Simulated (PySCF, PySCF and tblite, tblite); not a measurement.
# C6H12O: a scan of pseudorotation, part 2 of 4

PySCF and tblite. Atoms count from 0. Earlier steps stand in the parts before.

## 7. Shieldings, coordinate held at 215.9: PBE0/pcSseg-1

The job: settings as JSON, then the geometry in Å.

```
{"job": {"kind": "nmr", "xc": "PBE0", "basis": "pcSseg-1", "every": 2, "pop": false}, "charge": 0, "multiplicity": 1}
C     -2.698735    -0.455549    -0.075145
O     -1.442473    -0.867365    -0.544282
C     -0.426150     0.099933    -0.391510
C      0.084158     0.246369     1.062784
C      1.619104     0.215041     0.989461
C      1.955461     0.379115    -0.494047
C      0.803885    -0.329097    -1.194970
H     -2.688280    -0.257004     1.003021
H     -3.035798     0.451607    -0.593878
H     -3.389340    -1.270621    -0.283911
H     -0.796662     1.072305    -0.756249
H     -0.294395    -0.582503     1.661016
H     -0.270753     1.176690     1.506372
H      1.991363    -0.747137     1.342710
H      2.071194     0.994970     1.600891
H      1.959224     1.436861    -0.764425
H      2.924765    -0.045102    -0.750292
H      0.716733    -0.073810    -2.249119
H      0.902859    -1.411028    -1.104475
```

Log:

```text
coarse grid: 15048 points
cycle   1  E = -310.5367427462  dE =  7.998e-01  |g| = 5.915e-01  |ddm| = 3.687e+00
cycle   2  E = -310.4816635763  dE =  5.508e-02  |g| = 8.144e-01  |ddm| = 1.335e+00
cycle   3  E = -310.6103810208  dE = -1.287e-01  |g| = 8.107e-02  |ddm| = 8.517e-01
cycle   4  E = -310.6113449590  dE = -9.639e-04  |g| = 3.769e-02  |ddm| = 7.878e-02
cycle   5  E = -310.6116558696  dE = -3.109e-04  |g| = 6.052e-03  |ddm| = 3.420e-02
cycle   6  E = -310.6116629969  dE = -7.127e-06  |g| = 1.886e-03  |ddm| = 6.752e-03
final grid: 142920 points
cycle   7  E = -310.6661656586  dE = -4.238e-05  |g| = 1.269e-02  |ddm| = 3.253e-02
cycle   8  E = -310.6661331504  dE =  3.251e-05  |g| = 1.822e-02  |ddm| = 2.236e-02
cycle   9  E = -310.6661995690  dE = -6.642e-05  |g| = 1.341e-03  |ddm| = 1.360e-02
cycle  10  E = -310.6661999468  dE = -3.778e-07  |g| = 2.798e-04  |ddm| = 1.547e-03
cycle  11  E = -310.6661999616  dE = -1.481e-08  |g| = 6.863e-05  |ddm| = 2.937e-04
cycle  12  E = -310.6661999625  dE = -8.937e-10  |g| = 2.576e-05  |ddm| = 6.963e-05
converged SCF energy = -310.6661999625

GIAO shielding tensors (ppm)
atom      isotropic    diamagn.    paramagn.     s11        s22        s33       span
  0 C      126.779     244.034    -117.255     94.219    103.347    182.770     88.551
  1 O      284.847     396.547    -111.699    243.217    272.964    338.361     95.144
  2 C       99.200     246.228    -147.028     63.266     86.976    147.358     84.092
  3 C      155.035     249.400     -94.364    130.153    157.762    177.190     47.037
  4 C      159.932     247.064     -87.132    133.955    169.737    176.102     42.147
  5 C      159.196     249.071     -89.875    134.987    171.138    171.463     36.475
  6 C      148.747     246.629     -97.882    122.168    157.219    166.854     44.687
  7 H       28.322      29.730      -1.407     24.115     26.663     34.190     10.075
  8 H       28.531      28.973      -0.443     24.759     26.095     34.738      9.979
  9 H       27.920      28.053      -0.133     23.813     25.305     34.642     10.829
 10 H       28.013      32.989      -4.976     25.865     27.681     30.492      4.627
 11 H       30.132      31.879      -1.748     25.136     29.830     35.428     10.292
 12 H       29.764      31.854      -2.090     24.632     29.061     35.598     10.966
 13 H       29.903      30.241      -0.338     25.007     28.045     36.657     11.650
 14 H       29.965      29.523       0.442     24.965     27.661     37.268     12.303
 15 H       30.372      30.713      -0.341     26.066     27.983     37.067     11.002
 16 H       30.038      29.355       0.683     25.441     27.173     37.500     12.058
 17 H       29.725      30.518      -0.793     25.415     27.783     35.977     10.563
 18 H       30.195      31.302      -1.106     26.208     29.273     35.105      8.897
```

Wall time 22 s (1 thread of INTEL XEON PLATINUM 8581C at 2.10GHz, shared host); peak memory 0.84 GiB.

Key values: HOMO -7.14 eV, LUMO 1.35 eV; dipole 1.21 D.

## 8. Shieldings, coordinate held at 288: PBE0/pcSseg-1

The job: settings as JSON, then the geometry in Å.

```
{"job": {"kind": "nmr", "xc": "PBE0", "basis": "pcSseg-1", "every": 2, "pop": false}, "charge": 0, "multiplicity": 1}
C     -2.735327    -0.355795    -0.070470
O     -1.513154    -0.762529    -0.627547
C     -0.427557     0.091048    -0.341194
C      0.138307    -0.039837     1.080156
C      1.546632     0.535691     0.954248
C      2.013059     0.178154    -0.469311
C      0.763492    -0.299698    -1.221400
H     -2.712737    -0.372935     1.025109
H     -3.004791     0.655808    -0.400934
H     -3.484499    -1.061963    -0.424595
H     -0.721362     1.137675    -0.526340
H      0.174313    -1.099654     1.337465
H     -0.456530     0.483717     1.827499
H      2.216213     0.139657     1.716096
H      1.509229     1.619614     1.073581
H      2.453775     1.047357    -0.956673
H      2.769470    -0.605474    -0.448317
H      0.685151     0.128017    -2.218769
H      0.751265    -1.385180    -1.316482
```

Log:

```text
coarse grid: 15048 points
cycle   1  E = -310.5370837662  dE =  7.965e-01  |g| = 5.869e-01  |ddm| = 3.704e+00
cycle   2  E = -310.4858471187  dE =  5.124e-02  |g| = 7.994e-01  |ddm| = 1.327e+00
cycle   3  E = -310.6095708032  dE = -1.237e-01  |g| = 8.136e-02  |ddm| = 8.437e-01
cycle   4  E = -310.6105407670  dE = -9.700e-04  |g| = 3.757e-02  |ddm| = 7.970e-02
cycle   5  E = -310.6108496773  dE = -3.089e-04  |g| = 6.016e-03  |ddm| = 3.475e-02
cycle   6  E = -310.6108567848  dE = -7.107e-06  |g| = 1.841e-03  |ddm| = 6.743e-03
final grid: 142920 points
cycle   7  E = -310.6658741008  dE = -4.037e-05  |g| = 1.324e-02  |ddm| = 3.341e-02
cycle   8  E = -310.6658370885  dE =  3.701e-05  |g| = 1.921e-02  |ddm| = 2.400e-02
cycle   9  E = -310.6659109765  dE = -7.389e-05  |g| = 1.377e-03  |ddm| = 1.475e-02
cycle  10  E = -310.6659113751  dE = -3.986e-07  |g| = 2.718e-04  |ddm| = 1.560e-03
cycle  11  E = -310.6659113892  dE = -1.407e-08  |g| = 6.547e-05  |ddm| = 2.826e-04
cycle  12  E = -310.6659113900  dE = -8.016e-10  |g| = 2.600e-05  |ddm| = 6.791e-05
converged SCF energy = -310.6659113900

GIAO shielding tensors (ppm)
atom      isotropic    diamagn.    paramagn.     s11        s22        s33       span
  0 C      126.686     243.824    -117.138     94.097    102.892    183.068     88.971
  1 O      291.982     395.965    -103.983    251.840    281.603    342.503     90.663
  2 C       98.874     246.396    -147.523     60.944     86.076    149.601     88.656
  3 C      153.241     249.860     -96.620    132.493    156.226    171.003     38.510
  4 C      161.999     247.978     -85.979    134.088    173.548    178.362     44.274
  5 C      164.723     247.894     -83.171    138.176    175.327    180.666     42.490
  6 C      152.022     247.089     -95.067    120.211    159.544    176.312     56.100
  7 H       28.241      29.745      -1.504     24.010     26.450     34.264     10.254
  8 H       28.476      29.077      -0.601     24.736     25.967     34.723      9.987
  9 H       27.859      27.946      -0.087     23.768     25.262     34.547     10.779
 10 H       28.182      33.250      -5.068     25.824     28.515     30.207      4.383
 11 H       30.580      32.142      -1.562     26.489     29.471     35.780      9.291
 12 H       29.642      31.995      -2.353     24.747     28.927     35.252     10.504
 13 H       29.864      29.572       0.292     25.060     27.527     37.005     11.945
 14 H       30.193      30.646      -0.453     25.137     28.287     37.155     12.019
 15 H       30.092      29.555       0.537     24.990     27.988     37.298     12.308
 16 H       29.954      29.438       0.517     25.020     27.852     36.991     11.971
 17 H       29.690      30.546      -0.856     25.143     28.071     35.855     10.713
 18 H       30.105      31.250      -1.146     25.490     29.510     35.315      9.825
```

Run time: 21 s. Hardware: 1 thread of INTEL XEON PLATINUM 8581C at 2.10GHz, shared host; peak memory 0.84 GiB.

Key values: HOMO -7.15 eV, LUMO 1.33 eV; dipole 1.25 D.

## 9. Shieldings, coordinate held at 35.8: PBE0/pcSseg-1

The job: settings as JSON, then the geometry in Å.

```
{"job": {"kind": "nmr", "xc": "PBE0", "basis": "pcSseg-1", "every": 2, "pop": false}, "charge": 0, "multiplicity": 1}
C     -2.461427    -0.910376     0.031032
O     -1.161927    -0.899371    -0.491042
C     -0.502034     0.349041    -0.387356
C      0.071259     0.606083     1.023929
C      1.588961     0.381278     0.926088
C      1.803313    -0.306949    -0.421707
C      0.722865     0.307071    -1.304058
H     -2.476590    -0.712740     1.109762
H     -3.094639    -0.164219    -0.467431
H     -2.862473    -1.904727    -0.156085
H     -1.204913     1.143273    -0.685182
H     -0.374898    -0.098611     1.725528
H     -0.161723     1.614034     1.363749
H      1.966944    -0.213408     1.755867
H      2.109043     1.340707     0.934735
H      2.806756    -0.152834    -0.815097
H      1.620328    -1.377211    -0.327698
H      0.997086     1.320935    -1.596509
H      0.516592    -0.282428    -2.194641
```

Log:

```text
coarse grid: 15048 points
cycle   1  E = -310.5349375337  dE =  8.087e-01  |g| = 6.020e-01  |ddm| = 3.681e+00
cycle   2  E = -310.4683260046  dE =  6.661e-02  |g| = 8.538e-01  |ddm| = 1.315e+00
cycle   3  E = -310.6112638230  dE = -1.429e-01  |g| = 8.067e-02  |ddm| = 8.531e-01
cycle   4  E = -310.6122218509  dE = -9.580e-04  |g| = 3.747e-02  |ddm| = 7.721e-02
cycle   5  E = -310.6125270016  dE = -3.052e-04  |g| = 6.357e-03  |ddm| = 3.302e-02
cycle   6  E = -310.6125347543  dE = -7.753e-06  |g| = 1.935e-03  |ddm| = 6.728e-03
final grid: 142920 points
cycle   7  E = -310.6669662791  dE = -4.353e-05  |g| = 1.277e-02  |ddm| = 3.332e-02
cycle   8  E = -310.6669357091  dE =  3.057e-05  |g| = 1.794e-02  |ddm| = 2.230e-02
cycle   9  E = -310.6670012730  dE = -6.556e-05  |g| = 1.298e-03  |ddm| = 1.294e-02
cycle  10  E = -310.6670016215  dE = -3.485e-07  |g| = 2.838e-04  |ddm| = 1.417e-03
cycle  11  E = -310.6670016363  dE = -1.478e-08  |g| = 7.585e-05  |ddm| = 2.956e-04
cycle  12  E = -310.6670016374  dE = -1.100e-09  |g| = 2.525e-05  |ddm| = 7.205e-05
cycle  13  E = -310.6670016376  dE = -1.469e-10  |g| = 2.235e-06  |ddm| = 1.973e-05
converged SCF energy = -310.6670016376

GIAO shielding tensors (ppm)
atom      isotropic    diamagn.    paramagn.     s11        s22        s33       span
  0 C      128.775     243.533    -114.758     93.792    109.351    183.183     89.391
  1 O      282.519     398.543    -116.024    234.990    268.846    343.721    108.731
  2 C      100.289     246.447    -146.158     78.295     87.840    134.733     56.437
  3 C      155.064     248.428     -93.363    137.184    151.417    176.592     39.408
  4 C      158.562     247.656     -89.094    130.358    169.617    175.710     45.352
  5 C      158.349     247.389     -89.040    133.160    169.846    172.040     38.881
  6 C      147.063     247.056     -99.993    124.756    151.939    164.493     39.737
  7 H       28.332      29.767      -1.435     23.881     26.744     34.369     10.488
  8 H       28.720      28.837      -0.116     24.752     26.248     35.161     10.409
  9 H       28.034      28.360      -0.325     23.734     25.484     34.885     11.152
 10 H       28.055      32.834      -4.779     25.254     27.315     31.595      6.341
 11 H       29.916      31.767      -1.850     24.354     29.939     35.456     11.102
 12 H       30.039      31.339      -1.300     24.800     28.481     36.835     12.035
 13 H       29.797      29.649       0.147     24.978     27.309     37.103     12.126
 14 H       30.257      30.152       0.106     24.852     28.299     37.620     12.768
 15 H       30.132      29.464       0.668     25.269     27.368     37.759     12.491
 16 H       29.965      30.733      -0.768     25.937     27.763     36.196     10.259
 17 H       30.348      30.997      -0.649     25.716     28.161     37.167     11.452
 18 H       29.795      30.549      -0.754     25.590     27.758     36.036     10.446
```

Wall time 23 s (1 thread of INTEL XEON PLATINUM 8581C at 2.10GHz, shared host); peak memory 0.84 GiB.

Key values: HOMO -7.14 eV, LUMO 1.38 eV; dipole 1.16 D.

## 10. Shieldings, coordinate held at 108.1: PBE0/pcSseg-1

The job: settings as JSON, then the geometry in Å.

```
{"job": {"kind": "nmr", "xc": "PBE0", "basis": "pcSseg-1", "every": 2, "pop": false}, "charge": 0, "multiplicity": 1}
C     -2.385207    -0.969409     0.184127
O     -1.093843    -0.929530    -0.357134
C     -0.522945     0.363955    -0.421323
C      0.088054     0.822561     0.908169
C      1.400905     0.044166     0.987357
C      1.879222    -0.100726    -0.467487
C      0.690816     0.305844    -1.353192
H     -2.405351    -0.670021     1.238959
H     -3.069026    -0.317528    -0.376330
H     -2.722074    -2.001159     0.100462
H     -1.284488     1.072203    -0.784770
H     -0.562341     0.627220     1.759280
H      0.277819     1.895548     0.854522
H      1.207882    -0.940993     1.411585
H      2.135523     0.547125     1.614787
H      2.737927     0.540941    -0.665054
H      2.177213    -1.127498    -0.670047
H      0.851663     1.290014    -1.792552
H      0.512069    -0.408561    -2.153755
```

Log:

```text
coarse grid: 15048 points
cycle   1  E = -310.5348049288  dE =  8.018e-01  |g| = 6.010e-01  |ddm| = 3.682e+00
cycle   2  E = -310.4670178563  dE =  6.779e-02  |g| = 8.555e-01  |ddm| = 1.336e+00
cycle   3  E = -310.6110244318  dE = -1.440e-01  |g| = 8.058e-02  |ddm| = 8.727e-01
cycle   4  E = -310.6119794336  dE = -9.550e-04  |g| = 3.719e-02  |ddm| = 7.749e-02
cycle   5  E = -310.6122791052  dE = -2.997e-04  |g| = 6.467e-03  |ddm| = 3.338e-02
cycle   6  E = -310.6122871028  dE = -7.998e-06  |g| = 1.931e-03  |ddm| = 6.806e-03
final grid: 142920 points
cycle   7  E = -310.6668368388  dE = -4.159e-05  |g| = 1.279e-02  |ddm| = 3.263e-02
cycle   8  E = -310.6668067452  dE =  3.009e-05  |g| = 1.791e-02  |ddm| = 2.225e-02
cycle   9  E = -310.6668718284  dE = -6.508e-05  |g| = 1.281e-03  |ddm| = 1.303e-02
cycle  10  E = -310.6668721666  dE = -3.382e-07  |g| = 3.030e-04  |ddm| = 1.432e-03
cycle  11  E = -310.6668721838  dE = -1.719e-08  |g| = 7.407e-05  |ddm| = 3.243e-04
cycle  12  E = -310.6668721848  dE = -1.033e-09  |g| = 2.604e-05  |ddm| = 7.243e-05
cycle  13  E = -310.6668721849  dE = -1.535e-10  |g| = 2.183e-06  |ddm| = 2.005e-05
converged SCF energy = -310.6668721849

GIAO shielding tensors (ppm)
atom      isotropic    diamagn.    paramagn.     s11        s22        s33       span
  0 C      128.107     243.450    -115.343     93.297    107.216    183.809     90.511
  1 O      297.123     398.463    -101.340    267.290    292.519    331.558     64.268
  2 C       98.623     245.883    -147.260     81.770     84.495    129.603     47.832
  3 C      155.174     248.792     -93.618    133.867    160.104    171.551     37.684
  4 C      161.097     246.972     -85.876    130.948    173.184    179.158     48.209
  5 C      162.702     246.778     -84.076    132.529    175.885    179.693     47.165
  6 C      149.920     247.215     -97.295    124.623    149.536    175.600     50.978
  7 H       28.279      29.899      -1.620     23.656     26.619     34.563     10.907
  8 H       28.669      28.872      -0.203     24.611     26.172     35.225     10.615
  9 H       27.962      28.454      -0.492     23.769     25.284     34.834     11.065
 10 H       28.060      32.773      -4.712     24.940     27.485     31.756      6.816
 11 H       29.645      31.793      -2.148     24.912     28.529     35.495     10.583
 12 H       30.701      31.795      -1.094     26.011     28.077     38.014     12.003
 13 H       29.851      30.767      -0.916     25.408     27.663     36.482     11.074
 14 H       30.035      29.646       0.389     24.860     27.838     37.406     12.545
 15 H       30.105      29.381       0.724     24.683     28.070     37.561     12.878
 16 H       29.803      29.796       0.007     25.083     27.395     36.930     11.847
 17 H       30.050      30.722      -0.672     24.928     28.261     36.962     12.034
 18 H       29.823      30.483      -0.661     25.469     28.096     35.904     10.435
```

Wall time 22 s (1 thread of INTEL XEON PLATINUM 8581C at 2.10GHz, shared host); peak memory 0.84 GiB.

In short: HOMO -7.19 eV, LUMO 1.32 eV; dipole 1.18 D.

## 11. Shieldings, coordinate held at 180: PBE0/pcSseg-1

The job: settings as JSON, then the geometry in Å.

```
{"job": {"kind": "nmr", "xc": "PBE0", "basis": "pcSseg-1", "every": 2, "pop": false}, "charge": 0, "multiplicity": 1}
C     -2.622381    -0.658286    -0.001366
O     -1.312516    -0.919465    -0.426231
C     -0.449673     0.202777    -0.407480
C      0.092570     0.533334     1.002639
C      1.541893     0.049241     1.001775
C      1.992808     0.301277    -0.432907
C      0.787059    -0.146574    -1.254423
H     -2.660817    -0.321530     1.041359
H     -3.100383     0.103928    -0.630711
H     -3.167749    -1.595560    -0.093827
H     -0.988967     1.068994    -0.821535
H     -0.500737     0.044469     1.773921
H      0.054766     1.610414     1.170334
H      1.573836    -1.020165     1.212010
H      2.154353     0.568548     1.737746
H      2.175775     1.366763    -0.583730
H      2.897343    -0.245777    -0.693576
H      0.752244     0.314349    -2.239503
H      0.791622    -1.229280    -1.379835
```

Log:

```text
coarse grid: 15048 points
cycle   1  E = -310.5355838627  dE =  8.051e-01  |g| = 5.980e-01  |ddm| = 3.681e+00
cycle   2  E = -310.4737802482  dE =  6.180e-02  |g| = 8.381e-01  |ddm| = 1.313e+00
cycle   3  E = -310.6109192994  dE = -1.371e-01  |g| = 8.201e-02  |ddm| = 8.441e-01
cycle   4  E = -310.6119086149  dE = -9.893e-04  |g| = 3.818e-02  |ddm| = 7.896e-02
cycle   5  E = -310.6122267929  dE = -3.182e-04  |g| = 6.138e-03  |ddm| = 3.372e-02
cycle   6  E = -310.6122340118  dE = -7.219e-06  |g| = 1.940e-03  |ddm| = 6.643e-03
final grid: 142920 points
cycle   7  E = -310.6668388688  dE = -3.543e-05  |g| = 1.298e-02  |ddm| = 3.059e-02
cycle   8  E = -310.6668045691  dE =  3.430e-05  |g| = 1.868e-02  |ddm| = 2.230e-02
cycle   9  E = -310.6668740305  dE = -6.946e-05  |g| = 1.332e-03  |ddm| = 1.343e-02
cycle  10  E = -310.6668744085  dE = -3.780e-07  |g| = 2.384e-04  |ddm| = 1.434e-03
cycle  11  E = -310.6668744190  dE = -1.044e-08  |g| = 6.927e-05  |ddm| = 2.518e-04
cycle  12  E = -310.6668744199  dE = -9.411e-10  |g| = 2.335e-05  |ddm| = 6.843e-05
converged SCF energy = -310.6668744199

GIAO shielding tensors (ppm)
atom      isotropic    diamagn.    paramagn.     s11        s22        s33       span
  0 C      127.260     243.580    -116.320     94.041    104.502    183.236     89.195
  1 O      285.357     397.559    -112.202    247.978    278.215    329.878     81.901
  2 C      100.613     246.331    -145.717     70.464     89.076    142.300     71.837
  3 C      153.406     248.426     -95.020    138.794    151.642    169.783     30.989
  4 C      158.057     247.648     -89.591    135.711    165.156    173.303     37.592
  5 C      157.115     249.141     -92.026    132.815    165.094    173.436     40.621
  6 C      148.251     246.994     -98.743    118.838    155.023    170.892     52.054
  7 H       28.341      29.761      -1.420     24.039     26.746     34.239     10.200
  8 H       28.596      28.829      -0.234     24.586     26.211     34.990     10.404
  9 H       27.977      28.200      -0.223     23.848     25.324     34.757     10.910
 10 H       28.000      32.952      -4.952     25.594     27.311     31.095      5.501
 11 H       29.823      31.726      -1.904     24.867     29.240     35.361     10.494
 12 H       30.405      31.802      -1.397     25.376     28.683     37.156     11.780
 13 H       30.179      30.843      -0.664     25.974     27.929     36.633     10.659
 14 H       30.059      29.666       0.393     25.151     27.366     37.661     12.510
 15 H       30.551      30.616      -0.065     26.015     28.087     37.551     11.536
 16 H       29.955      29.359       0.596     25.330     27.029     37.505     12.175
 17 H       29.465      30.318      -0.853     24.944     27.878     35.574     10.630
 18 H       30.139      31.091      -0.952     25.411     29.649     35.357      9.946
```

Wall time 20 s (1 thread of INTEL XEON PLATINUM 8581C at 2.10GHz, shared host); peak memory 0.84 GiB.

This run: HOMO -7.14 eV, LUMO 1.38 eV; dipole 1.16 D.

(Continued in part 3 of 4.)

Hardware for the timed runs behind this: one thread of Intel Xeon Platinum 8581C. The machines were shared with other jobs.
